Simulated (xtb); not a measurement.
# GFN0-xTB run of CH8BSSi− (SMILES [BH3-]CS[SiH3]), part 2 of 2

xtb 6.7.1.

## 3. The distorted shape, same level

Input file .CHRG:

```
-1
```

Input file .UHF:

```
0
```

Input file struc.tmol:

```
$coord
     -0.279643561648      4.690525118730      0.741398140201  b
     -0.402834807713      1.648670770442      0.067068269889  c
      2.271070966849     -0.242434854254      1.274036345688  s
      0.982393023148     -4.346370086639     -0.256171273454  si
      1.585572815141      5.641491996425     -0.194186366840  h
     -0.303605288909      5.005334593831      3.012754455694  h
     -2.188248050259      5.590563877367     -0.204334196130  h
     -2.087506750555      0.753186251766      0.863115399888  h
     -0.411905493111      1.312545184655     -1.972947773428  h
      0.758630552731     -4.445618502705     -3.018894175873  h
      2.892679368010     -6.175001365656      0.530578404011  h
     -1.471869883949     -5.150486347190      0.754321977167  h
$end
```

Command:

```sh
$ xtb struc.tmol --gfn 0 --grad > struc.out
```

Standard output:

```text
* xtb version 6.7.1
   ID    Z sym.   atoms
    1    5 b      1
    2    6 c      2
    3   16 s      3
    4   14 si     4
    5    1 h      5-12

           -------------------------------------------------
          |                Calculation Setup                |
           -------------------------------------------------

          program call               : xtb struc.tmol --gfn 0 --grad
          coordinate file            : struc.tmol
          omp threads                :                     1

           -------------------------------------------------
          |                 G F N 0 - x T B                 |
           -------------------------------------------------

      * Hamiltonian:
        H0-scaling (s, p, d)           2.000000    2.486800    2.270000
        zeta-weighting                 1.000000
      * Dispersion:
        s8                             2.850000
        a1                             0.800000
        a2                             4.600000
        s9                             0.000000
      * Repulsion:
        kExp                           1.500000
        rExp                           1.000000
      * Coulomb:
        alpha                          0.000000
        third order                    atomic
        anisotropic                    false
      * Polar bond correction:
        rad-shift                      0.053700
        strength                      -0.012900
        en-exp                         3.484700
        en-scale                       0.509700

          ...................................................
          :                      SETUP                      :
          :.................................................:
          :  # basis functions                  44          :
          :  # atomic orbitals                  42          :
          :  # shells                           26          :
          :  # electrons                        26          :
          :  electronic temp.          300.0000000     K    :
          :  accuracy                    1.0000000          :
          :  -> integral cutoff          0.2500000E+02      :
          :  -> integral neglect         0.1000000E-07      :
          ...................................................
  Checking positiv definite overlap ...  done.

         #    Occupation            Energy/Eh            Energy/eV
      -------------------------------------------------------------
         1        2.0000           -0.7485396             -20.3688
       ...           ...                  ...                  ...
         7        2.0000           -0.4739134             -12.8958
         8        2.0000           -0.4727958             -12.8654
         9        2.0000           -0.4697287             -12.7820
        10        2.0000           -0.4673970             -12.7185
        11        2.0000           -0.4587252             -12.4825
        12        2.0000           -0.4165673             -11.3354
        13        2.0000           -0.4081199             -11.1055 (HOMO)
        14                         -0.2693995              -7.3307 (LUMO)
        15                         -0.2374623              -6.4617
        16                         -0.2288693              -6.2279
        17                         -0.2059105              -5.6031
        18                         -0.1362224              -3.7068
       ...                                ...                  ...
        42                          0.8395831              22.8462
      -------------------------------------------------------------
                  HL-Gap            0.1387204 Eh            3.7748 eV
             Fermi-level            0.0000000 Eh            0.0000 eV

 EHT (total)                   0 d,  0 h,  0 min,  0.002 sec
 EHT setup                      ...        0 min,  0.000 sec (  2.204%)
 Coordination number            ...        0 min,  0.000 sec (  0.819%)
 EEQ model density              ...        0 min,  0.000 sec (  1.155%)
 D4 Dispersion                  ...        0 min,  0.000 sec (  3.421%)
 Integral evaluation            ...        0 min,  0.001 sec ( 31.289%)
 Cholesky factorization         ...        0 min,  0.000 sec (  0.951%)
 Zeroth order Hamiltonian       ...        0 min,  0.000 sec (  9.889%)
 Gradient calculation           ...        0 min,  0.001 sec ( 48.424%)

         :::::::::::::::::::::::::::::::::::::::::::::::::::::
         ::                     SUMMARY                     ::
         :::::::::::::::::::::::::::::::::::::::::::::::::::::
         :: total energy             -14.502103108987 Eh    ::
         :: gradient norm              0.046089337079 Eh/a0 ::
         :: HOMO-LUMO gap              3.774774053466 eV    ::
         ::.................................................::
         :: H0 energy                -13.438189405898 Eh    ::
         :: repulsion energy           0.114414867376 Eh    ::
         :: electrostat energy        -1.161957380690 Eh    ::
         :: -> Gsolv                   0.000000000000 Eh    ::
         ::    -> Gsasa                0.000000000000 Eh    ::
         ::    -> Gshift               0.000000000000 Eh    ::
         :: dispersion energy         -0.003509907215 Eh    ::
         :: short-range corr.         -0.012861282560 Eh    ::
         :: add. restraining           0.000000000000 Eh    ::
         :: total charge              -1.000000000000 e     ::
         :::::::::::::::::::::::::::::::::::::::::::::::::::::

           -------------------------------------------------
          |                Property Printout                |
           -------------------------------------------------

    * Orbital Energies and Occupations

         #    Occupation            Energy/Eh            Energy/eV
      -------------------------------------------------------------
         1        2.0000           -0.7485396             -20.3688
         2        2.0000           -0.6190576             -16.8454
         3        2.0000           -0.6054663             -16.4756
         4        2.0000           -0.5433963             -14.7866
         5        2.0000           -0.5357957             -14.5797
         6        2.0000           -0.4995919             -13.5946
         7        2.0000           -0.4739134             -12.8958
         8        2.0000           -0.4727958             -12.8654
         9        2.0000           -0.4697287             -12.7820
        10        2.0000           -0.4673970             -12.7185
        11        2.0000           -0.4587252             -12.4825
        12        2.0000           -0.4165673             -11.3354
        13        2.0000           -0.4081199             -11.1055 (HOMO)
        14                         -0.2693995              -7.3307 (LUMO)
        15                         -0.2374623              -6.4617
        16                         -0.2288693              -6.2279
        17                         -0.2059105              -5.6031
        18                         -0.1362224              -3.7068
        19                         -0.1132208              -3.0809
        20                         -0.1007888              -2.7426
        21                         -0.1007154              -2.7406
        22                         -0.0973846              -2.6500
        23                         -0.0954632              -2.5977
        24                         -0.0893440              -2.4312
       ...                                ...                  ...
        42                          0.8395831              22.8462
      -------------------------------------------------------------
                  HL-Gap            0.1387204 Eh            3.7748 eV
             Fermi-level            0.0000000 Eh            0.0000 eV

     #   Z          covCN         q      C6AA      α(0)
     1   5 b        3.642    -0.237    41.860    10.388
     2   6 c        3.700    -0.110    25.443     7.297
     3  16 s        1.767    -0.313   151.906    20.781
     4  14 si       3.549     0.444   140.883    22.067
     5   1 h        0.919    -0.019     3.407     2.887
     6   1 h        0.919    -0.019     3.404     2.886
     7   1 h        0.913    -0.036     3.759     3.033
     8   1 h        0.924    -0.010     3.246     2.817
     9   1 h        0.924    -0.011     3.250     2.819
    10   1 h        0.917    -0.226    12.978     5.634
    11   1 h        0.919    -0.239    14.279     5.910
    12   1 h        0.917    -0.226    12.963     5.631

 Mol. C6AA /au·bohr⁶  :       3110.262447
 Mol. C8AA /au·bohr⁸  :     104908.475235
 Mol. α(0) /au        :         92.150183

Wiberg/Mayer (AO) data.
largest (>0.10) Wiberg bond orders for each atom

 ---------------------------------------------------------------------------
     #   Z sym  total        # sym  WBO       # sym  WBO       # sym  WBO
 ---------------------------------------------------------------------------
     1   5 b    3.424 --     2 c    0.851     5 h    0.851     6 h    0.851
                             7 h    0.846
     2   6 c    3.827 --     3 s    0.989     9 h    0.978     8 h    0.978
                             1 b    0.851
     3  16 s    1.908 --     2 c    0.989     4 si   0.834
     4  14 si   3.565 --    12 h    0.891    10 h    0.891    11 h    0.889
                             3 s    0.834
     5   1 h    0.849 --     1 b    0.851
     6   1 h    0.849 --     1 b    0.851
     7   1 h    0.847 --     1 b    0.846
     8   1 h    0.993 --     2 c    0.978
     9   1 h    0.993 --     2 c    0.978
    10   1 h    0.915 --     4 si   0.891
    11   1 h    0.915 --     4 si   0.889
    12   1 h    0.915 --     4 si   0.891
 ---------------------------------------------------------------------------

Topologies differ in total number of bonds
Writing topology from bond orders to xtbtopo.mol

 dipole moment from electron density (au)
     X       Y       Z
  -0.6185  -4.9193  -1.3086  total (Debye):   13.033

           -------------------------------------------------
          | TOTAL ENERGY              -14.502103108987 Eh   |
          | GRADIENT NORM               0.046089337079 Eh/α |
          | HOMO-LUMO GAP               3.774774053466 eV   |
           -------------------------------------------------

------------------------------------------------------------------------
------------------------------------------------------------------------
 total:
 * wall-time:     0 d,  0 h,  0 min,  0.009 sec
 *  cpu-time:     0 d,  0 h,  0 min,  0.009 sec
 * ratio c/w:     1.000 speedup
 SCF:
 * wall-time:     0 d,  0 h,  0 min,  0.002 sec
 *  cpu-time:     0 d,  0 h,  0 min,  0.002 sec
 * ratio c/w:     1.000 speedup
```

Standard error:

```text
normal termination of xtb
```

Run time: 0.026 s. Hardware: 1 thread of Intel Xeon 6975P-C (Granite Rapids), shared host.

## 4. What came out

What follows sums up all 2 parts.

At GFN0-xTB:

| quantity | value |
| --- | --- |
| first shape: total energy | -14.51841 Eh |
| first shape: HOMO energy | -11.26 eV |
| first shape: LUMO energy | -6.72 eV |
| first shape: HOMO–LUMO gap | 4.53 eV |
| first shape: dispersion energy | -9.50 kJ/mol |
| first shape: largest force on an atom | 0.697 eV/Å |
| first shape: mean polarisability (D4 model) | 92.0 bohr³ |
| distorted shape: total energy | -14.50210 Eh |
| distorted shape: HOMO energy | -11.11 eV |
| distorted shape: LUMO energy | -7.33 eV |
| distorted shape: HOMO–LUMO gap | 3.77 eV |
| distorted shape: dispersion energy | -9.22 kJ/mol |
| distorted shape: largest force on an atom | 1.798 eV/Å |
| distorted shape: mean polarisability (D4 model) | 92.2 bohr³ |
| energy change with the S3–Si4 bond stretched from 2.101 to 2.416 Å | 0.444 eV |

What this shows: With the S3–Si4 bond stretched from 2.101 to 2.416 Å the energy rises by 0.44 eV (42.8 kJ/mol). The first shape isn't relaxed at this level, so the change isn't measured from a minimum. The largest force (first shape) is 0.70 eV/Å: the shape isn't a stationary point for this species at this level.
